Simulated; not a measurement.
# quartet GaHClO at 3 levels

Aim: a comparison of 3 runs (UHF/STO-3G, UHF/3-21G, UB3LYP/def2-SVPD) of quartet GaHClO. 

The calculation is run with an electronic-structure code.

70 further runs of the same task are left out: 1 that didn't finish, 69 set aside as unsound or not needed. Runs told in other sessions of the task aren't counted.

**1. The structure to begin with**

The species is GaHClO (4 atoms), meant as a quartet with charge 0. As SMILES of the parent species, `[O][GaH][Cl]`. The coordinates come from a PBE0-D4/def2-TZVP relaxation. That shape belongs to the parent species and isn't relaxed for this state.

Bond lengths: O1–Ga2 1.796 Å, Ga2–Cl3 2.128 Å, Ga2–H4 1.543 Å. Angles: O1–Ga2–Cl3 112.7°, O1–Ga2–H4 122.7°, Cl3–Ga2–H4 124.6°.

**2. A single-point energy at UHF/STO-3G (run 1)**

in.yaml reads:

```yaml
crystal:
  periodic: [false, false, false]
  atoms:
    - symbol: O
      position_ang: [-1.739800, -0.117700, -0.212200]
    - symbol: Ga
      position_ang: [0.030900, 0.144300, -0.061200]
    - symbol: Cl
      position_ang: [1.050700, -1.557300, 0.708800]
    - symbol: H
      position_ang: [0.713700, 1.470500, -0.455700]
basis:
  gaussian:
    orbitals: STO-3G
hamiltonian:
  xc: hf
accuracy: high
output: {orbitals: {seedname: orbitals}}
magnetization:
  spin_polarized: true
  initial_magnetization: 3
```

Launch:

```
dft run in.yaml --threads 1 --pin off --max-ram 3480MiB --events-out events.jsonl --progress --plain --runs-dir runs
```

What it wrote:

```text
Warning: RAYON_NUM_THREADS=1 ignored (pool sized by the plan → 1); use --threads N
Functional definition: HF
  name "HF"
  exchange = exact_x
  correlation = 0
531 factors; integrals over basis functions are off by at most 3.2e-8 eV
mean field evaluation 1: about -66092.5500 eV, gradient 5.7e1 eV
mean field evaluation 2: about -66092.6238 eV, gradient 5.7e1 eV
mean field evaluation 4: about -66115.9244 eV, gradient 1.1e1 eV
mean field evaluation 8: about -66122.4500 eV, gradient 2.2e0 eV
mean field evaluation 16: about -66122.5376 eV, gradient 6.5e-2 eV
mean field evaluation 32: about -66122.6292 eV, gradient 1.1e-7 eV
mean field evaluation 64: about -66122.6022 eV, gradient 5.8e-2 eV
mean field evaluation 96: about -66122.5139 eV, gradient 1.3e-1 eV
mean field evaluation 128: about -66122.3850 eV, gradient 3.1e-1 eV
mean field evaluation 160: about -66122.4162 eV, gradient 1.5e-1 eV
mean field evaluation 192: about -66122.5193 eV, gradient 1.1e-1 eV
mean field evaluation 224: about -66121.7984 eV, gradient 5.8e0 eV
mean field evaluation 256: about -66122.6272 eV, gradient 7.2e-1 eV
mean field evaluation 288: about -66122.6286 eV, gradient 1.3e-2 eV
mean field -66122.62917852 eV, -2429.9618027827 hartree, gradient 2.3e-8 eV, S^2 3.764459; 4 other end points of the search recorded, 0 dependent functions left out
reference -66122.62917852 eV, -2429.9618027827 hartree; 30, 27 occupied and 3, 6 virtual orbitals, 531 factors
Total energy: -66122.62917852 eV, -2429.9618027827 hartree
```

Run time: 2.8 s. Hardware: 1 thread of Arm Neoverse V2, shared host; peak memory 0.097 GiB.

**3. A single-point energy at UHF/3-21G (run 2)**

run.yaml reads:

```yaml
crystal:
  periodic: [false, false, false]
  atoms:
    - symbol: O
      position_ang: [-1.739800, -0.117700, -0.212200]
    - symbol: Ga
      position_ang: [0.030900, 0.144300, -0.061200]
    - symbol: Cl
      position_ang: [1.050700, -1.557300, 0.708800]
    - symbol: H
      position_ang: [0.713700, 1.470500, -0.455700]
basis:
  gaussian:
    orbitals: 3-21G-spherical.json
magnetization:
  spin_polarized: true
  initial_magnetization: 3
hamiltonian:
  xc: hf
accuracy: high
output: {orbitals: {seedname: orbitals}}
```

The basis set 3-21G is read from a file made from the Basis Set Exchange's data (not shown).

Launch:

```
dft run run.yaml --threads 1 --pin off --max-ram 3480MiB --events-out events.jsonl --progress --plain --runs-dir runs
```

What it wrote, shortened:

```text
Warning: RAYON_NUM_THREADS=1 ignored (pool sized by the plan → 1); use --threads N
[... 2 set-up lines as earlier in the session ...]
[...]
813 factors; integrals over basis functions are off by at most 3.9e-9 eV
[...]
mean field -66560.06147051 eV, -2446.0371430113 hartree, gradient 2.7e-8 eV, S^2 3.777963; 5 other end points of the search recorded, 0 dependent functions left out
reference -66560.06147051 eV, -2446.0371430113 hartree; 30, 27 occupied and 16, 19 virtual orbitals, 813 factors
Total energy: -66560.06147051 eV, -2446.0371430113 hartree
```

It took 4.5 s on 1 thread of Arm Neoverse V2, shared host; peak memory 0.13 GiB.

**4. A single-point energy at UB3LYP/def2-SVPD (run 3)**

run.yaml reads:

```yaml
crystal:
  periodic: [false, false, false]
  atoms:
    - {symbol: O, position_ang: [-1.739800, -0.117700, -0.212200]}
    - {symbol: Ga, position_ang: [0.030900, 0.144300, -0.061200]}
    - {symbol: Cl, position_ang: [1.050700, -1.557300, 0.708800]}
    - {symbol: H, position_ang: [0.713700, 1.470500, -0.455700]}
basis:
  gaussian:
    orbitals: def2-SVPD
magnetization:
  spin_polarized: true
  initial_magnetization: 3
hamiltonian:
  xc: {name: B3LYP}
accuracy: high
output: {orbitals: {seedname: orbitals}}
```

Launch:

```
dft run run.yaml --threads 1 --pin off --max-ram 3480MiB --events-out events.jsonl --progress --plain --runs-dir runs
```

What it wrote, shortened:

```text
Warning: RAYON_NUM_THREADS=1 ignored (pool sized by the plan → 1); use --threads N
Functional definition: B3LYP
  name "B3LYP"
[...]
1788 factors; integrals over basis functions are off by at most 4.1e-9 eV
[...]
mean field -66947.68396892 eV, -2460.2820070878 hartree, gradient 8.2e-8 eV, S^2 3.761205; 18 other end points of the search recorded, 0 dependent functions left out
reference -66947.68400243 eV, -2460.2820083191 hartree; 30, 27 occupied and 66, 69 virtual orbitals, 1788 factors
Total energy: -66947.68400243 eV, -2460.2820083191 hartree
```

Run time: 80 s. Hardware: 1 thread of Arm Neoverse V2, shared host; peak memory 0.55 GiB.

**5. The series**

| run | level | energy (Eh) | HOMO energy (eV) | LUMO energy (eV) | ⟨S²⟩ | wall time |
| --- | --- | --- | --- | --- | --- | --- |
| 1 | UHF/STO-3G | -2429.961803 | -6.11 | 4.11 | 3.764 | 2.8 s |
| 2 | UHF/3-21G | -2446.037143 | -5.54 | -1.82 | 3.778 | 4.5 s |
| 3 | UB3LYP/def2-SVPD | -2460.282008 | -3.50 | – | 3.761 | 80 s |

**6. Summary of results**

```
                                 quantity           value
                      run 3: total energy  -2460.28201 Eh
run 3: HOMO energy (highest over α and β)        -3.50 eV
                              run 3: ⟨S²⟩           3.761
```

What this shows: In run 1 the basis is minimal, so the values are rough. All runs together took 87 s, the longest 80 s.
